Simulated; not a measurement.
# CHBNO: the cost of one run

All numbers below are computed with an electronic-structure code (UKS PBE-D4/STO-3G).

### Step 1. The system as given

Bond lengths: N1–B2 1.261 Å, B2–C3 1.436 Å, C3–O4 1.179 Å, N1–H5 0.988 Å. Angles: N1–B2–C3 178.4°, B2–N1–H5 175.5°, B2–C3–O4 178.9°.

Structure file:

```xyz
5

N    -1.0158    0.8653    0.3065
B    -0.0858    0.0631    0.0226
C     0.9849   -0.8495   -0.2632
O     1.8643   -1.5915   -0.5190
H    -1.7476    1.5126    0.4532
```

### Step 2. Preparing the start

input.yaml

```yaml
crystal:
  periodic: [false, false, false]
  atoms:
    - { symbol: "N", position_ang: [-1.01585, 0.86527, 0.30649] }
    - { symbol: B, position_ang: [-0.08581, 0.06314, 0.02256] }
    - { symbol: C, position_ang: [0.98491, -0.84949, -0.2632] }
    - { symbol: O, position_ang: [1.86435, -1.59152, -0.51901] }
    - { symbol: H, position_ang: [-1.7476, 1.5126, 0.45317] }
magnetization:
  spin_polarized: true
  initial_magnetization: 1
basis:
  gaussian: { orbitals: STO-3G }
hamiltonian:
  xc: pbe
  dispersion: d4
relax:
  f_tol: 0.02
  max_steps: 40
```

The run is started by

```bash
dft run input.yaml --threads 1 --pin off --max-ram 2048MiB --backend cpu --events-out ev --progress --plain --runs-dir out
```

**Question.** How long does this run take on 1 thread of Arm Neoverse V1, shared host, and how much memory does it need?

About 42 s, with a peak of 0.14 GiB.
